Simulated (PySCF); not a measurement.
# RuO4 (-4): ligand-field states, part 2 of 3

PySCF 2.14.0. Atoms count from 0.

## 5. Ligand-field states: state-averaged CASSCF (angle to the S4 axis at 60°) in water

What the job is given:

```
{"job": {"kind": "lf", "basis": {"metal": "x2c-TZVPall", "ligand": "x2c-SVPall"}, "nevpt": true, "solvent": "water", "reuse": true}, "charge": -4, "metal": "Ru", "open_shell": "d4"}
Ru     0.000000     0.000000     0.000000
O      1.139013     1.139013     0.930000
O     -1.139013    -1.139013     0.930000
O     -1.139013     1.139013    -0.930000
O      1.139013    -1.139013    -0.930000
```

Level: state-averaged CASSCF of the metal d shell, SC-NEVPT2 on the averaged canonical orbitals, state-interaction spin-orbit coupling.

Standard output:

```text
basis functions 119, electrons 80, active (4e, 5o)
start from the orbitals of the previous structure
stage 1: DIIS on the effective Fock matrix, level shift 0.30
cycle   1  E = -4824.9451656310  dE = -4.825e+03  max|g| = 2.119e+00
cycle   2  E = -4827.1879551656  dE = -2.243e+00  max|g| = 4.384e-01
cycle   3  E = -4827.4021424318  dE = -2.142e-01  max|g| = 1.960e-01
cycle   4  E = -4827.4378656851  dE = -3.572e-02  max|g| = 9.070e-02
cycle   5  E = -4827.4448772278  dE = -7.012e-03  max|g| = 4.868e-02
cycle   6  E = -4827.4478635040  dE = -2.986e-03  max|g| = 2.512e-02
cycle   7  E = -4827.4486919600  dE = -8.285e-04  max|g| = 1.374e-02
cycle   8  E = -4827.4489671162  dE = -2.752e-04  max|g| = 7.724e-03
cycle   9  E = -4827.4490681029  dE = -1.010e-04  max|g| = 5.419e-03
cycle  10  E = -4827.4491117138  dE = -4.361e-05  max|g| = 3.712e-03
cycle  11  E = -4827.4491285035  dE = -1.679e-05  max|g| = 2.371e-03
cycle  12  E = -4827.4491351196  dE = -6.616e-06  max|g| = 1.444e-03
cycle  13  E = -4827.4491373912  dE = -2.272e-06  max|g| = 8.526e-04
cycle  14  E = -4827.4491381972  dE = -8.060e-07  max|g| = 4.940e-04
cycle  15  E = -4827.4491384690  dE = -2.718e-07  max|g| = 2.845e-04
cycle  16  E = -4827.4491385575  dE = -8.858e-08  max|g| = 1.605e-04
cycle  17  E = -4827.4491385887  dE = -3.115e-08  max|g| = 9.088e-05
cycle  18  E = -4827.4491385988  dE = -1.013e-08  max|g| = 5.161e-05
cycle  19  E = -4827.4491386024  dE = -3.630e-09  max|g| = 3.001e-05
cycle  20  E = -4827.4491386040  dE = -1.539e-09  max|g| = 1.714e-05
cycle  21  E = -4827.4491386046  dE = -6.594e-10  max|g| = 1.102e-05
cycle  22  E = -4827.4491386049  dE = -2.901e-10  max|g| = 7.283e-06
converged average energy = -4827.4491386049

 mult deg   label        CASSCF/cm-1   NEVPT2/cm-1
   1   1   1A1                 0.0           0.0
   5   1   5B2               959.5        6402.4
   3   2   3E               4851.8        6787.3
   3   2   3E               7341.9        9217.2
   1   2   1E              10136.1       11378.2
   3   1   3A2             11391.5       13803.0
   5   2   5E              10339.5       15351.0
   1   2   1E              16998.5       16519.5
   3   1   3B2             13631.3       16917.8
   3   1   3A1             14253.4       17021.2
   3   1   3A2             15390.6       17854.1
   1   1   1A2             16705.7       18082.8
   3   1   3B2             15935.0       18783.1
   3   1   3A2             20058.8       21522.8
   3   1   3B2             21833.1       21724.5
   3   1   3B1             20573.0       21911.5
   1   1   1B2             19550.3       22059.0
   1   1   1A1             20264.9       22520.4
   1   1   1B1             22779.6       24888.8
   3   2   3E              22650.9       25568.0
   1   1   1B1             25073.3       25795.3
   1   1   1B2             26429.7       25893.3
   3   2   3E              23582.5       26261.7
   1   1   1A2             26169.0       26361.8
   3   2   3E              25117.2       27221.0
   5   1   5B1             21265.2       27550.7
   3   1   3A2             27901.3       28075.7
   1   1   1B2             30860.8       28938.7
   3   2   3E              27405.7       29448.5
   1   1   1A1             29733.4       30200.6
   5   1   5A1             24358.6       30258.2
   1   2   1E              29127.7       30284.1
   3   2   3E              30701.2       31453.7
   1   2   1E              31943.4       34129.5
   1   2   1E              34332.4       34348.0
   1   1   1B2             35923.0       34615.1
   3   2   3E              35003.4       35667.1
   3   1   3B1             33403.1       36144.7
   3   1   3A2             34432.3       36339.0
   1   2   1E              37274.8       36836.4
   1   1   1B1             37714.7       36974.9
   1   1   1A1             37045.0       37206.1
   3   1   3B1             35318.7       37886.5
   3   1   3B2             37105.0       39082.9
   3   2   3E              39815.8       39085.6
   3   1   3A1             36507.3       39147.1
   3   1   3A1             39037.7       39951.7
   1   2   1E              43913.0       40863.5
   1   1   1A1             40068.0       40963.1
   3   1   3B1             42247.1       41001.7
   1   1   1B1             41220.7       42021.8
   3   1   3A1             43169.0       42425.3
   3   1   3B1             47874.6       42713.6
   1   1   1B2             44037.4       42849.2
   1   1   1A2             43769.8       42964.2
   1   2   1E              48336.3       44706.3
   1   1   1B1             45894.8       44766.0
   3   1   3B2             49263.5       45249.5
   1   1   1A1             45396.5       45796.7
   1   1   1A1             51904.5       45836.6

spin-orbit levels / cm-1
      0.00  x1  1A1 0.93 3E 0.05
   5822.26  x1  5B2 0.60 3E 0.39
   5920.47  x1  5B2 0.63 3E 0.33
   6126.89  x2  5B2 0.59 3E 0.40
   6230.44  x1  5B2 0.56 3E 0.43
   6989.19  x1  3E 0.98
   7655.09  x1  3E 0.55 5B2 0.43
   7878.47  x2  3E 0.59 5B2 0.40
   8250.06  x1  3E 0.56 5B2 0.39 3E 0.04
   8341.44  x1  3E 0.57 5B2 0.36
   9419.05  x2  3E 0.95
   9476.14  x1  3E 0.93 3E 0.04
   9502.39  x1  3E 0.94 3E 0.03
   9631.24  x1  3E 0.96
   9631.35  x1  3E 0.96
  11624.57  x2  1E 0.94
  13629.79  x2  3A2 0.73 5E 0.25
  13749.22  x1  3A2 0.76 5E 0.21
  15775.50  x2  5E 0.91 3B2 0.04
  15779.24  x1  5E 0.97
  15814.58  x1  5E 0.89 3B2 0.08
  15920.96  x2  5E 0.91 3B2 0.03 3A2 0.03
  16034.86  x1  5E 0.98
  16157.68  x2  5E 0.76 3A2 0.20
  16195.32  x1  5E 0.75 3A2 0.21
  16460.24  x2  1E 0.73 3A1 0.20
  17510.99  x1  3B2 0.91 5E 0.08
  17526.90  x1  3A1 0.97
  17548.16  x2  3B2 0.79 3A1 0.11 5E 0.07
  17807.84  x2  3A1 0.67 1E 0.21 3B2 0.08
```

Wall time 8 s (1 thread of Arm Neoverse V1, shared host); peak memory 0.33 GiB.

Warnings kept with the result: strongly covalent, metal-shell active space is small for this complex.

In short:

```
             quantity     value
spin-orbit constant ζ  836 cm⁻¹
```

Powder susceptibility:

```
T (K)  χT (cm³ K/mol)  μ(eff)
    2           0.000    0.05
   20           0.003    0.15
  100           0.014    0.33
  300           0.041    0.57
```

## 6. Ligand-field states: state-averaged CASSCF (angle to the S4 axis at 65°) in water

What the job is given:

```
{"job": {"kind": "lf", "basis": {"metal": "x2c-TZVPall", "ligand": "x2c-SVPall"}, "nevpt": true, "solvent": "water", "reuse": true}, "charge": -4, "metal": "Ru", "open_shell": "d4"}
Ru     0.000000     0.000000     0.000000
O      1.191993     1.191993     0.786070
O     -1.191993    -1.191993     0.786070
O     -1.191993     1.191993    -0.786070
O      1.191993    -1.191993    -0.786070
```

With the program's defaults for keys left out, this is: state-averaged CASSCF of the metal d shell, SC-NEVPT2 on the averaged canonical orbitals, state-interaction spin-orbit coupling.

Standard output:

```text
basis functions 119, electrons 80, active (4e, 5o)
start from the orbitals of the previous structure
stage 1: DIIS on the effective Fock matrix, level shift 0.30
cycle   1  E = -4826.6388742710  dE = -4.827e+03  max|g| = 1.228e+00
cycle   2  E = -4827.3572190673  dE = -7.183e-01  max|g| = 2.203e-01
cycle   3  E = -4827.4205976489  dE = -6.338e-02  max|g| = 9.781e-02
cycle   4  E = -4827.4306117015  dE = -1.001e-02  max|g| = 4.030e-02
cycle   5  E = -4827.4323840847  dE = -1.772e-03  max|g| = 2.282e-02
cycle   6  E = -4827.4330564088  dE = -6.723e-04  max|g| = 9.476e-03
cycle   7  E = -4827.4332252719  dE = -1.689e-04  max|g| = 5.425e-03
cycle   8  E = -4827.4332880152  dE = -6.274e-05  max|g| = 3.459e-03
cycle   9  E = -4827.4333095616  dE = -2.155e-05  max|g| = 2.254e-03
cycle  10  E = -4827.4333192182  dE = -9.657e-06  max|g| = 1.492e-03
cycle  11  E = -4827.4333232891  dE = -4.071e-06  max|g| = 1.017e-03
cycle  12  E = -4827.4333247569  dE = -1.468e-06  max|g| = 6.330e-04
cycle  13  E = -4827.4333254646  dE = -7.078e-07  max|g| = 3.743e-04
cycle  14  E = -4827.4333257699  dE = -3.053e-07  max|g| = 2.189e-04
cycle  15  E = -4827.4333258941  dE = -1.242e-07  max|g| = 1.287e-04
cycle  16  E = -4827.4333259372  dE = -4.314e-08  max|g| = 9.118e-05
cycle  17  E = -4827.4333259546  dE = -1.739e-08  max|g| = 6.911e-05
cycle  18  E = -4827.4333259626  dE = -8.001e-09  max|g| = 4.976e-05
cycle  19  E = -4827.4333259662  dE = -3.582e-09  max|g| = 3.530e-05
cycle  20  E = -4827.4333259677  dE = -1.526e-09  max|g| = 2.506e-05
cycle  21  E = -4827.4333259684  dE = -7.039e-10  max|g| = 1.798e-05
cycle  22  E = -4827.4333259688  dE = -3.520e-10  max|g| = 1.287e-05
cycle  23  E = -4827.4333259689  dE = -1.619e-10  max|g| = 9.438e-06
converged average energy = -4827.4333259689

 mult deg   label        CASSCF/cm-1   NEVPT2/cm-1
   1   1   1A1                 0.0           0.0
   5   1   5B2             -3682.1        2554.4
   3   2   3E               1832.8        3537.6
   3   2   3E               6264.9        8604.9
   1   2   1E               7967.5        9132.9
   3   1   3A1              9930.2       13425.3
   3   1   3B2             10211.6       13900.2
   3   1   3A2             11114.0       14071.4
   1   2   1E              15373.4       15053.2
   3   1   3A2             13868.6       15716.9
   3   1   3B2             12627.4       16090.3
   1   1   1A1             15537.4       18514.3
   1   1   1B2             15767.4       18663.0
   3   1   3B1             17997.8       19006.7
   1   1   1B1             19122.0       19979.1
   5   2   5E              14867.1       20058.3
   3   1   3A2             18758.7       20575.5
   1   1   1A2             20427.5       21432.6
   1   1   1B1             20882.6       23296.7
   1   1   1A2             23079.1       23724.8
   1   1   1B2             25345.1       23913.2
   3   1   3A2             23558.1       24121.0
   3   2   3E              22323.5       26320.2
   1   1   1A1             27815.3       27175.4
   3   1   3B2             26805.4       27617.5
   3   2   3E              25425.2       28074.3
   3   2   3E              25235.4       28461.7
   5   1   5B1             21488.8       28499.5
   1   1   1B2             30354.0       30264.3
   3   2   3E              28109.0       30599.2
   1   2   1E              27501.7       30842.3
   3   2   3E              33140.6       33309.0
   3   2   3E              33781.3       33408.1
   1   2   1E              32291.6       33556.0
   1   1   1B1             34846.4       33745.7
   5   1   5A1             27647.6       34386.0
   1   1   1B2             37560.8       34955.1
   1   2   1E              33870.5       35304.2
   1   1   1A1             34187.8       36021.0
   1   2   1E              38724.1       37735.7
   3   1   3A2             34785.6       37952.8
   3   1   3B1             35216.9       39034.0
   1   2   1E              42824.8       39561.2
   3   1   3B1             38146.3       39977.4
   3   1   3A1             38111.4       40397.5
   3   1   3B2             39862.8       42544.2
   1   1   1A1             43638.7       43691.3
   3   1   3A1             41438.4       43982.0
   1   1   1A2             43944.6       43991.2
   1   1   1B1             43417.6       44379.2
   1   1   1A1             45058.2       45458.1
   3   2   3E              44064.9       45612.7
   3   1   3B1             46497.9       46277.6
   3   1   3A1             45854.0       46415.4
   1   1   1B2             46095.8       46954.7
   3   1   3B2             51030.8       47555.6
   1   1   1A1             53354.4       49109.2
   3   1   3B1             54362.6       50368.8
   1   1   1B1             51709.7       50458.9
   1   2   1E              52826.5       51240.8

spin-orbit levels / cm-1
      0.00  x1  1A1 0.87 3E 0.09
   2436.13  x1  5B2 0.75 3E 0.24
   2579.55  x1  5B2 0.78 3E 0.16 1A1 0.06
   2662.92  x2  5B2 0.75 3E 0.24
   2722.69  x1  5B2 0.72 3E 0.28
   3732.38  x1  3E 0.99
   4171.35  x1  3E 0.72 5B2 0.28
   4501.38  x2  3E 0.75 5B2 0.24
   5016.62  x1  3E 0.75 5B2 0.24
   5164.48  x1  3E 0.74 5B2 0.20 1A1 0.05
   8848.60  x1  3E 0.98
   8900.47  x1  3E 0.96
   8949.41  x2  3E 0.86 1E 0.12
   9305.47  x1  3E 0.98
   9311.90  x1  3E 0.98
   9533.21  x2  1E 0.83 3E 0.12
  13876.06  x2  3A1 0.89 1E 0.08
  14046.79  x1  3A1 0.98
  14497.69  x1  3B2 0.99
  14516.21  x2  3B2 0.91 3A2 0.06
  14657.78  x1  3A2 1.00
  14726.61  x2  3A2 0.90 3B2 0.05
  15454.70  x2  1E 0.78 3B2 0.09 3A1 0.08
  16109.13  x2  3A2 0.94 5E 0.04
  16109.19  x1  3A2 0.94 5E 0.04
  16580.92  x1  3B2 0.97
  16761.35  x2  3B2 0.88 1E 0.09
  18982.17  x1  1A1 0.96
  19081.47  x1  1B2 0.74 3B1 0.25
  19635.50  x2  3B1 0.87 5E 0.09
```

It took 8.1 s on 1 thread of Arm Neoverse V1, shared host; peak memory 0.33 GiB.

Warnings kept with the result: strongly covalent, metal-shell active space is small for this complex.

Key values:

```
             quantity     value
spin-orbit constant ζ  836 cm⁻¹
```

Powder susceptibility:

```
T (K)  χT (cm³ K/mol)  μ(eff)
    2           0.000    0.06
   20           0.004    0.18
  100           0.021    0.41
  300           0.062    0.70
```

## 7. Ligand-field states: state-averaged CASSCF (angle to the S4 axis at 72°) in water

What the job is given:

```
{"job": {"kind": "lf", "basis": {"metal": "x2c-TZVPall", "ligand": "x2c-SVPall"}, "nevpt": true, "solvent": "water", "reuse": true}, "charge": -4, "metal": "Ru", "open_shell": "d4"}
Ru     0.000000     0.000000     0.000000
O      1.250847     1.250847     0.574772
O     -1.250847    -1.250847     0.574772
O     -1.250847     1.250847    -0.574772
O      1.250847    -1.250847    -0.574772
```

With the program's defaults for keys left out, this is: state-averaged CASSCF of the metal d shell, SC-NEVPT2 on the averaged canonical orbitals, state-interaction spin-orbit coupling.

Standard output:

```text
basis functions 119, electrons 80, active (4e, 5o)
start from the orbitals of the previous structure
stage 1: DIIS on the effective Fock matrix, level shift 0.30
cycle   1  E = -4825.8558577032  dE = -4.826e+03  max|g| = 2.579e+00
cycle   2  E = -4827.2533974204  dE = -1.398e+00  max|g| = 3.050e-01
cycle   3  E = -4827.3737340819  dE = -1.203e-01  max|g| = 1.355e-01
cycle   4  E = -4827.3922702064  dE = -1.854e-02  max|g| = 5.713e-02
cycle   5  E = -4827.3959518907  dE = -3.682e-03  max|g| = 3.595e-02
cycle   6  E = -4827.3973182135  dE = -1.366e-03  max|g| = 1.661e-02
cycle   7  E = -4827.3976964820  dE = -3.783e-04  max|g| = 8.649e-03
cycle   8  E = -4827.3978428489  dE = -1.464e-04  max|g| = 5.271e-03
cycle   9  E = -4827.3978947392  dE = -5.189e-05  max|g| = 3.607e-03
cycle  10  E = -4827.3979178552  dE = -2.312e-05  max|g| = 2.445e-03
cycle  11  E = -4827.3979282909  dE = -1.044e-05  max|g| = 1.692e-03
cycle  12  E = -4827.3979322528  dE = -3.962e-06  max|g| = 1.081e-03
cycle  13  E = -4827.3979344854  dE = -2.233e-06  max|g| = 6.389e-04
cycle  14  E = -4827.3979357983  dE = -1.313e-06  max|g| = 4.269e-04
cycle  15  E = -4827.3979364586  dE = -6.603e-07  max|g| = 3.121e-04
cycle  16  E = -4827.3979367729  dE = -3.143e-07  max|g| = 2.484e-04
cycle  17  E = -4827.3979369432  dE = -1.703e-07  max|g| = 2.173e-04
cycle  18  E = -4827.3979370505  dE = -1.073e-07  max|g| = 1.615e-04
cycle  19  E = -4827.3979371138  dE = -6.330e-08  max|g| = 1.394e-04
cycle  20  E = -4827.3979371479  dE = -3.415e-08  max|g| = 1.199e-04
cycle  21  E = -4827.3979371687  dE = -2.084e-08  max|g| = 8.962e-05
cycle  22  E = -4827.3979371779  dE = -9.151e-09  max|g| = 6.602e-05
cycle  23  E = -4827.3979371814  dE = -3.508e-09  max|g| = 4.554e-05
cycle  24  E = -4827.3979371826  dE = -1.247e-09  max|g| = 3.967e-05
cycle  25  E = -4827.3979371833  dE = -6.739e-10  max|g| = 3.403e-05
cycle  26  E = -4827.3979371843  dE = -1.017e-09  max|g| = 2.455e-05
cycle  27  E = -4827.3979371851  dE = -7.212e-10  max|g| = 1.792e-05
cycle  28  E = -4827.3979371859  dE = -8.586e-10  max|g| = 1.588e-05
cycle  29  E = -4827.3979371866  dE = -7.212e-10  max|g| = 1.317e-05
cycle  30  E = -4827.3979371871  dE = -4.629e-10  max|g| = 9.067e-06
converged average energy = -4827.3979371871

 mult deg   label        CASSCF/cm-1   NEVPT2/cm-1
   5   1   5B2                 0.0           0.0
   3   2   3E               6628.5         248.9
   1   1   1A1              9067.9        1207.7
   1   2   1E              13613.8        6648.9
   3   1   3A2             13939.5        8710.1
   3   2   3E              14466.5       10363.5
   3   1   3A1             14081.9       11228.2
   3   1   3B2             14279.8       11391.7
   3   1   3A2             18810.6       12526.6
   1   1   1B1             20200.2       13013.2
   3   1   3B2             16101.6       13333.1
   1   1   1B2             19582.4       15184.3
   1   1   1A1             18905.6       15285.1
   1   2   1E              22834.0       16201.9
   3   1   3B1             23583.5       17170.3
   1   1   1B2             27835.5       17901.7
   1   1   1A2             25650.0       19160.0
   3   2   3E              24463.9       21403.0
   1   1   1A1             31770.4       22712.6
   1   1   1B1             27640.9       23287.2
   1   2   1E              29472.6       26011.3
   3   1   3A2             28926.2       26216.4
   3   2   3E              28935.1       26294.8
   3   1   3A2             34258.7       27107.4
   5   2   5E              31020.1       29050.4
   1   1   1A2             38054.7       30922.3
   3   2   3E              37958.3       31992.8
   5   1   5B1             32047.4       32580.0
   1   1   1B2             39343.2       33033.9
   1   1   1B1             40805.6       33188.5
   1   2   1E              38224.3       33472.6
   1   1   1A1             35957.1       33858.2
   1   2   1E              45313.4       37913.9
   3   2   3E              43571.3       39333.6
   3   1   3B2             45851.0       40078.8
   3   2   3E              47932.8       41059.0
   3   2   3E              47702.4       41359.1
   1   1   1A1             50798.9       42368.4
   3   1   3A2             45736.4       42517.7
   3   1   3B1             46233.3       43222.7
   5   1   5A1             42680.7       43632.3
   3   1   3B1             48654.1       43656.7
   3   1   3A1             49854.4       44362.9
   1   2   1E              52539.2       44830.8
   1   1   1B2             55221.5       45906.0
   1   2   1E              56318.7       47298.4
   1   1   1A2             54396.6       48058.2
   1   1   1B1             54307.0       48699.0
   1   1   1A1             59070.0       49403.9
   3   1   3B2             54197.1       50392.4
   3   1   3A1             55752.5       53406.6
   3   1   3B2             64372.1       54704.1
   1   1   1B2             60039.4       55627.4
   3   2   3E              58107.7       55660.8
   3   1   3A1             60049.9       55680.4
   3   1   3B1             62716.5       55812.1
   1   1   1B2             71192.3       59340.6
   1   1   1B1             67548.6       59548.3
   3   1   3A2             70652.0       60917.2
   1   2   1E              66369.1       61148.8

spin-orbit levels / cm-1
      0.00  x1  5B2 0.46 3E 0.42 1A1 0.11
    275.20  x1  5B2 0.66 3E 0.34
    369.45  x1  3E 0.56 5B2 0.44
    412.97  x2  5B2 0.57 3E 0.42
    864.67  x1  3E 0.99
   1567.11  x1  5B2 0.56 3E 0.44
   1590.67  x1  5B2 0.45 1A1 0.41 3E 0.13
   1855.78  x2  3E 0.57 5B2 0.42
   2364.57  x1  3E 0.66 5B2 0.34
   3025.09  x1  1A1 0.46 3E 0.44 5B2 0.09
   7403.47  x2  1E 0.90 3A2 0.06
   9751.21  x1  3A2 0.98
   9902.15  x2  3A2 0.92 1E 0.06
  11084.03  x1  3E 0.93 3A1 0.06
  11204.98  x1  3E 0.94
  11261.11  x2  3E 0.91 3A1 0.05
  11473.57  x1  3E 0.95
  11522.32  x1  3E 0.98
  12307.23  x2  3A1 0.90 3E 0.06
  12354.92  x1  3A1 0.93 3E 0.07
  12460.75  x1  3B2 0.98
  12471.09  x2  3B2 0.94
  13515.11  x1  3A2 0.97
  13551.88  x2  3A2 0.97
  13950.25  x1  1B1 0.66 3B2 0.31
  14362.06  x2  3B2 0.96
  14535.06  x1  3B2 0.68 1B1 0.29
  16182.74  x1  1A1 0.95 3E 0.04
  16217.04  x1  1B2 0.98
  16978.48  x2  1E 0.80 3B1 0.17
```

It took 9.1 s on 1 thread of Arm Neoverse V1, shared host; peak memory 0.33 GiB.

Warnings kept with the result: strongly covalent, metal-shell active space is small for this complex; spin Hamiltonian not valid, low-lying orbital states.

In short:

```
             quantity     value
spin-orbit constant ζ  845 cm⁻¹
```

Powder susceptibility:

```
T (K)  χT (cm³ K/mol)  μ(eff)
    2           0.017    0.36
   20           0.166    1.15
  100           0.820    2.56
  300           1.661    3.65
```

(Continued in part 3 of 3.)
